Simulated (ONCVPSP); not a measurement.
# Pseudopotential generation for Cu: ONCV, PBEsol

Do these settings give a usable potential? It is generated, then checked for transferability, scattering, ghosts and hardness.

Method: ONCVPSP 4.0.1.1 (patched build), PBEsol, scalar-relativistic.

### 1 The design

The settings as typed:

```
element                 : copper (Cu, Z = 29)
type                    : optimised norm-conserving Vanderbilt (ONCV)
frozen core             : [Ar]
valence charge          : 11
reference configuration : 3d10 4s1
partial waves           : 4s: rc 2.50 bohr, ncon 4, nbas 9, qcut 3 1/bohr, 3 projectors, debl 1 Ha; p scattering state at 0.45 Ha: rc 2.15 bohr, ncon 4, nbas 7, qcut 4.2 1/bohr, 1 projector; 3d: rc 1.20 bohr, ncon 4, nbas 9, qcut 12.6 1/bohr, 2 projectors, debl 4 Ha; f scattering state at 0.23 Ha: rc 1.90 bohr, ncon 4, nbas 7, qcut 6.6 1/bohr, 2 projectors, debl 3 Ha
local potential         : polynomial inside 0.75 bohr (lpopt 5, dvloc0 -1 Ha)
core correction         : not asked for
```

### 2 The generation run

The input, Cu.dat:

```
# ATOM AND REFERENCE CONFIGURATION
# atsym  z   nc   nv     iexc    psfile
  Cu 29.00    5    2  -116133      upf
#
#   n    l    f
    1    0    2.00
    2    0    2.00
    2    1    6.00
    3    0    2.00
    3    1    6.00
    3    2   10.00
    4    0    1.00
#
# PSEUDOPOTENTIAL AND OPTIMIZATION
# lmax
    3
#
#   l,   rc,      ep,       ncon, nbas, qcut
    0    2.50    0.00    4    9    3.00
    1    2.15    0.45    4    7    4.20
    2    1.20    0.00    4    9   12.60
    3    1.90    0.23    4    7    6.60
#
# LOCAL POTENTIAL
# lloc, lpopt,  rc(5),   dvloc0
    4    5    0.75   -1.00
#
# VANDERBILT-KLEINMAN-BYLANDER PROJECTORs
# l, nproj, debl
    0    3    1.00
    1    1    0.80
    2    2    4.00
    3    2    3.00
#
# MODEL CORE CHARGE
# icmod, fcfact, rcfact
    0    0.00    0.00
#
# LOG DERIVATIVE ANALYSIS
# epsh1, epsh2, depsh
   -2.00    5.00    0.02
#
# OUTPUT GRID
# rlmax, drl
    6.00    0.01
#
# TEST CONFIGURATIONS
# ncnf
    4
# nvcnf
#   n    l    f
    2
    3    2   10.00
    4    0    0.00
#
    2
    3    2    9.00
    4    0    0.00
#
    2
    3    2    8.00
    4    0    0.00
#
    2
    3    2   10.00
    4    0    0.50
#
```

Launch:

```
oncvpsp.x < Cu.dat > Cu.out
```

Output in Cu.out (without the consistency checks and plot data):

```text
ONCVPSP  (Optimized Norm-Conservinng Vanderbilt PSeudopotential)
scalar-relativistic version 4.0.1.1, modified

#   n    l    f        energy (Ha)
    1    0    2.00    -3.2497347E+02
    2    0    2.00    -3.9007500E+01
    2    1    6.00    -3.3677990E+01
    3    0    2.00    -4.2042910E+00
    3    1    6.00    -2.6459231E+00
    3    2   10.00    -1.8594224E-01
    4    0    1.00    -1.6936025E-01

Reference configufation results
  iterations    41
  all-electron total energy (Ha)   -1.65349048D+03

Begin loop to  construct optimized pseudo wave functions
and semi-local pseudopoentials for all angular momenta

   Wellstate for l =  0  n =  5
     eigenvalue =   0.8306
     asymptotic potential =   1.3306
     half-point radius =  3.9315

   Wellstate for l =  0  n =  6
     eigenvalue =   1.8306
     asymptotic potential =   2.3306
     half-point radius =  4.4144

Calculating optimized projector #   1

 for l=   0

    Fraction of norm inside rc  0.426293
    Optimizing pswf for qcut=   2.99 a_B^-1,  ecut=   4.48 Ha
    Residual kinetic energy error=  3.24D-04 Ha

    Energy error per electron        Cutoff
         Ha          eV             Ha
         0.01000     0.27211        1.99
         0.00100     0.02721        3.71
         0.00010     0.00272       12.47
         0.00001     0.00027       36.26

Calculating optimized projector #   2

 for l=   0

    Fraction of norm inside rc  0.277925
    Optimizing pswf for qcut=   2.99 a_B^-1,  ecut=   4.48 Ha
    Residual kinetic energy error=  1.97D-03 Ha

    Energy error per electron        Cutoff
         Ha          eV             Ha
         0.01000     0.27211        3.68
         0.00100     0.02721        5.12
         0.00010     0.00272       12.08
         0.00001     0.00027       30.10

Calculating optimized projector #   3

 for l=   0

    Fraction of norm inside rc  0.169328
    Optimizing pswf for qcut=   2.99 a_B^-1,  ecut=   4.48 Ha
    Residual kinetic energy error=  1.94D-02 Ha

    Energy error per electron        Cutoff
         Ha          eV             Ha
         0.01000     0.27211        4.85
         0.00100     0.02721        7.07
         0.00010     0.00272       16.83
         0.00001     0.00027       30.34

   Wellstate for l =  1  n =  5
     eigenvalue =   0.4500
     asymptotic potential =   0.9500
     half-point radius =  6.6150

Calculating optimized projector #   1

 for l=   1

    Fraction of norm inside rc  0.156460
    Optimizing pswf for qcut=   4.20 a_B^-1,  ecut=   8.80 Ha
    Residual kinetic energy error=  2.58D-05 Ha

    Energy error per electron        Cutoff
         Ha          eV             Ha
         0.01000     0.27211        1.59
         0.00100     0.02721        5.21
         0.00010     0.00272        7.59
         0.00001     0.00027       12.49

   Wellstate for l =  2  n =  5
     eigenvalue =   3.8141
     asymptotic potential =   4.3141
     half-point radius =  2.5343

Calculating optimized projector #   1

 for l=   2

    Fraction of norm inside rc  0.704539
    Optimizing pswf for qcut=  12.60 a_B^-1,  ecut=  79.39 Ha
    Residual kinetic energy error=  2.77D-05 Ha

    Energy error per electron        Cutoff
         Ha          eV             Ha
         0.01000     0.27211       55.70
         0.00100     0.02721       65.44
         0.00010     0.00272       73.42
         0.00001     0.00027      246.18

Calculating optimized projector #   2

 for l=   2

    Fraction of norm inside rc  0.092543
    Optimizing pswf for qcut=  12.60 a_B^-1,  ecut=  79.39 Ha
    Residual kinetic energy error=  6.67D-05 Ha

    Energy error per electron        Cutoff
         Ha          eV             Ha
         0.01000     0.27211       57.34
         0.00100     0.02721       68.71
         0.00010     0.00272       77.58
         0.00001     0.00027      183.12

   Wellstate for l =  3  n =  4
     eigenvalue =   0.2300
     asymptotic potential =   0.7300
     half-point radius = 12.5583

   Wellstate for l =  3  n =  5
     eigenvalue =   3.2300
     asymptotic potential =   3.7300
     half-point radius =  3.1080

Calculating optimized projector #   1

 for l=   3

    Fraction of norm inside rc  0.000282
    Optimizing pswf for qcut=   6.61 a_B^-1,  ecut=  21.82 Ha
    Residual kinetic energy error=  7.35D-09 Ha

    Energy error per electron        Cutoff
         Ha          eV             Ha
         0.01000     0.27211        0.44
         0.00100     0.02721        0.90
         0.00010     0.00272        1.96
         0.00001     0.00027        5.81

Calculating optimized projector #   2

 for l=   3

    Fraction of norm inside rc  0.337072
    Optimizing pswf for qcut=   6.61 a_B^-1,  ecut=  21.82 Ha
    Residual kinetic energy error=  7.70D-04 Ha

    Energy error per electron        Cutoff
         Ha          eV             Ha
         0.01000     0.27211       16.11
         0.00100     0.02721       21.35
         0.00010     0.00272       41.89
         0.00001     0.00027       68.35

Construct Vanderbilt / Kleinmman-Bylander projectors

B matrix Hermiticity error, ll=   0
   1   2    4.4906E-05
   1   3   -7.2897E-05
   2   3    5.2989E-05

  Orthonormal projector coefficients  1.4209E+01  1.9350E+00  5.3705E-01

B matrix Hermiticity error, ll=   2
   1   2   -4.4523E-04

  Orthonormal projector coefficients -7.3029E+00 -3.3178E+00

B matrix Hermiticity error, ll=   3
   1   2    3.4905E-06

  Orthonormal projector coefficients -1.5341E+01 -2.0199E+00

Pseudoatom total energy  -48.411762

Diagnostic tests using Vanderbilt-Kleinman-Bylander pseudopotentials
  1 or more projectors used as specified by nproj input data

   l    rcore       rmatch      e in        delta e   norm test  slope test

   0   2.5047230   2.5807718  -0.1693602  -0.0000004   1.0000184   1.0000257
   0   2.5047230   2.5807718   0.8306398   0.0000003   1.0001044   1.0001044
   0   2.5047230   2.5807718   1.8306398   0.0000167   1.0001348   1.0001348

   1   2.1568015   2.2222867   0.4500000   0.0000028   1.0000012   1.0000012

   2   1.2000741   1.2365110  -0.1859422  -0.0000044   1.0001160   1.0001221
   2   1.2000741   1.2365110   3.8140578   0.0001228   1.0002693   1.0002693

   3   1.9021843   1.9599387   0.2300000   0.0000075   1.0000696   1.0000696
   3   1.9021843   1.9599387   3.2300000   0.0000607   0.9995038   0.9995038

 Testing for bound ghosts
   n   l    E NL Schr. Eq   E Basis Diag.   E Cutoff

       0                       -3.890073     71.09  WARNING - GHOST(-)
   1   0       -0.169361       -0.166589     71.09

       1                       -2.004906     32.98  WARNING - GHOST(-)
   2   1       -0.023553        0.024031     32.98

   3   2       -0.185947       -0.176015    307.70

 Testing for highly-localized positive-energy ghosts
       l    <radius>/rc     E Basis Diag.   E Cutoff

       3        0.362981        1.836628     80.41  WARNING - GHOST(+)

Test configuration 0

   n   l     f        eae           eps        diff
   1   0  2.0000 -324.97347039
   2   0  2.0000  -39.00749990
   2   1  6.0000  -33.67798976
   3   0  2.0000   -4.20429104
   3   1  6.0000   -2.64592314
   3   2 10.0000   -0.18594224   -0.18594661   -4.37D-06
   4   0  1.0000   -0.16936025   -0.16936069   -4.41D-07

    Total energies and differences
      AE_ref= -1.65349048D+03  AE_tst= -1.65349048D+03  dif=  0.00D+00
      PS_ref= -4.84117618D+01  PS_tst= -4.84117618D+01  dif= -2.84D-14
      PSP excitation error=  2.84D-14

Test configuration 1

   n   l     f        eae           eps        diff
   1   0  2.0000 -325.28907822
   2   0  2.0000  -39.31314948
   2   1  6.0000  -33.98450218
   3   0  2.0000   -4.51954537
   3   1  6.0000   -2.96243084
   3   2 10.0000   -0.50135177   -0.50105297    2.99D-04

    Total energies and differences
      AE_ref= -1.65349048D+03  AE_tst= -1.65319260D+03  dif=  2.98D-01
      PS_ref= -4.84117618D+01  PS_tst= -4.81137621D+01  dif=  2.98D-01
      PSP excitation error= -1.22D-04

Test configuration 2

   n   l     f        eae           eps        diff
   1   0  2.0000 -325.91458699
   2   0  2.0000  -39.95090070
   2   1  6.0000  -34.62084051
   3   0  2.0000   -5.14282741
   3   1  6.0000   -3.58067272
   3   2  9.0000   -1.08797326   -1.09026159   -2.29D-03

    Total energies and differences
      AE_ref= -1.65349048D+03  AE_tst= -1.65240935D+03  dif=  1.08D+00
      PS_ref= -4.84117618D+01  PS_tst= -4.73299520D+01  dif=  1.08D+00
      PSP excitation error= -6.76D-04

Test configuration 3

psatom: WARNING lschvkbb convergence error n,l,iter=   3   2   3
ea(ii),et,emin,emax -1.859466E-01 -2.045413E-01 -2.045413E-01 -2.045413E-01
run_config: WARNING for fully non-local PS atom, stg. 1
 WARNING no output for configuration 4

Test configuration 4

   n   l     f        eae           eps        diff
   1   0  2.0000 -325.12316888
   2   0  2.0000  -39.15283676
   2   1  6.0000  -33.82370859
   3   0  2.0000   -4.35395164
   3   1  6.0000   -2.79618779
   3   2 10.0000   -0.33606044   -0.33595566    1.05D-04
   4   0  0.5000   -0.29626268   -0.29642943   -1.67D-04

    Total energies and differences
      AE_ref= -1.65349048D+03  AE_tst= -1.65337449D+03  dif=  1.16D-01
      PS_ref= -4.84117618D+01  PS_tst= -4.82957763D+01  dif=  1.16D-01
      PSP excitation error= -6.39D-07
```

Run time: 6.2 s. Hardware: 1 thread of Neoverse-N1, shared host.

All-electron and pseudo partial waves u(r) = r·R(r), from the program's wave files:

```csv
r (bohr),3d AE,3d PS
0.125,0.1650,0.0369
0.250,0.5316,0.2441
0.375,0.8103,0.6044
0.500,0.9443,0.9366
0.625,0.9701,1.0837
0.750,0.9346,1.0435
0.875,0.8710,0.9214
1.000,0.7977,0.8076
1.125,0.7242,0.7243
1.250,0.6546,0.6546
1.375,0.5909,0.5908
1.500,0.5333,0.5332
1.625,0.4817,0.4816
1.750,0.4356,0.4356
1.875,0.3945,0.3945
2.000,0.3578,0.3578
2.125,0.3251,0.3250
2.250,0.2957,0.2957
2.375,0.2693,0.2693
2.500,0.2456,0.2456
2.625,0.2242,0.2242
2.750,0.2049,0.2048
2.875,0.1873,0.1873
3.000,0.1714,0.1714
3.125,0.1570,0.1570
3.250,0.1438,0.1438
```

### 3 Transferability, from the output's test configurations

1 test gave no usable energy difference (3d8 4s0).

The tests as a table, with energies relative to 3d10 4s1.

| valence configuration | charge | ΔE all-electron (eV) | error AE − PS (meV) |
| --- | --- | --- | --- |
| 3d10 4s0 | +1 | 8.106 | -3.3 |
| 3d9 4s0 | +2 | 29.419 | -18 |
| 3d10 4s0.5 | +0.5 | 3.156 | 0.0 |

### 4 Scattering by logarithmic derivatives

Taken from the files of the generation run. The phase is arctan(r·R′/R) of the radial function R, unwrapped, with energies in Ha. A pole is an energy at which the radial function vanishes at the test radius. The pseudo phase is shifted by a multiple of π to meet the all-electron one at the reference energy. Levels narrower than the energy grid can be missing from the poles. The last column is the largest difference on the grid between −0.5 and +0.5 Ha.

| channel | radius (bohr) | reference (Ha) | poles AE | poles PS | window around the reference with phases within 0.05 rad (Ha) | largest difference near zero (rad) |
| --- | --- | --- | --- | --- | --- | --- |
| s | 2.53 | -0.17 | 0.69, 4.81 | 0.69, 4.75 | the whole range | 0.000 |
| p | 2.18 | 0.45 | 2.01 | 1.94 | -1.9 to 2.8 | 0.009 |
| d | 1.21 | -0.19 | 0.91 | 0.91 | the whole range | 0.000 |
| f | 1.93 | 0.23 | 4.37 | 1.83, 4.40 | below 1.7 | 0.000 |

Phases (rad) along the scan:

```csv
E (Ha),p AE,p PS,s AE,s PS
-1.98,1.271,1.404,1.288,1.288
-1.62,1.222,1.224,1.236,1.236
-1.26,1.151,1.149,1.147,1.147
-0.90,1.037,1.032,0.954,0.954
-0.54,0.819,0.811,0.338,0.338
-0.18,0.320,0.311,-0.896,-0.896
0.18,-0.528,-0.530,-1.351,-1.351
0.54,-1.063,-1.064,-1.522,-1.522
0.90,-1.300,-1.301,-1.628,-1.628
1.26,-1.425,-1.429,-1.729,-1.729
1.62,-1.505,-1.512,-1.875,-1.875
1.98,-1.566,-1.578,-2.236,-2.236
2.34,-1.619,-1.641,-3.484,-3.485
2.70,-1.673,-1.714,-4.256,-4.256
3.06,-1.739,-1.823,-4.468,-4.468
3.42,-1.836,-2.062,-4.562,-4.563
3.78,-2.019,-2.925,-4.618,-4.619
4.14,-2.524,-4.082,-4.657,-4.659
4.50,-3.671,-4.399,-4.689,-4.692
4.86,-4.230,-4.521,-4.716,-4.721
```

### 5 Plane-wave cutoff and ghosts

Read off the output, the cutoffs (Ha) at which the residual kinetic energy of the hardest occupied pseudo-wave falls to 1 and 0.1 mHa per electron: 65 Ha and 73 Ha.

The program's own ghost test: GHOST(-) flagged for s at -105.9 eV, p at -54.6 eV; GHOST(+) flagged for f at 50.0 eV.

Cutoff (Ha) at which the first wave of each channel reaches a given error (Ha per electron):

```csv
error,s,p,d,f
1.0e-02,2.0,1.6,55.7,0.4
3.2e-03,2.9,3.3,60.8,0.7
1.0e-03,3.7,5.2,65.4,0.9
3.2e-04,4.6,6.5,69.5,1.3
1.0e-04,12.5,7.6,73.4,2.0
3.2e-05,30.9,8.9,78.7,3.3
1.0e-05,36.3,12.5,246.2,5.8
```

### 6 Outcome

| quantity | value |
| --- | --- |
| cutoffs for 1 and 0.1 mHa per electron, occupied waves | 65 Ha and 73 Ha |
| bound ghosts | s at -105.85 eV, p at -54.56 eV |
| GHOST(+) flags | f at 50 eV |
| largest test error (AE − PS) | -18 meV, for 3d9 4s0 (1 test unsolved) |
| largest phase difference near zero energy, channels read | 0.009 rad |

**Reading.** It has a bound ghost (s, p), a state that the atom doesn't have, and that rules the file out. By total energies transferability is good where solved: the largest error is 18 meV on 29.4 eV, for 3d9 4s0. Atomic tests can pass in spite of a ghost, since they solve only for the levels asked. Of the tests 1 gave no usable energy difference, which is a warning in itself. By its cutoff, 65 Ha for the looser tolerance, it is very hard. At the looser tolerance the 3d wave is the slowest; 4s needs 4 Ha. Near zero energy the phases of the channels with partial waves agree within 0.009 rad. The program also flags highly localised states, GHOST(+) (f).
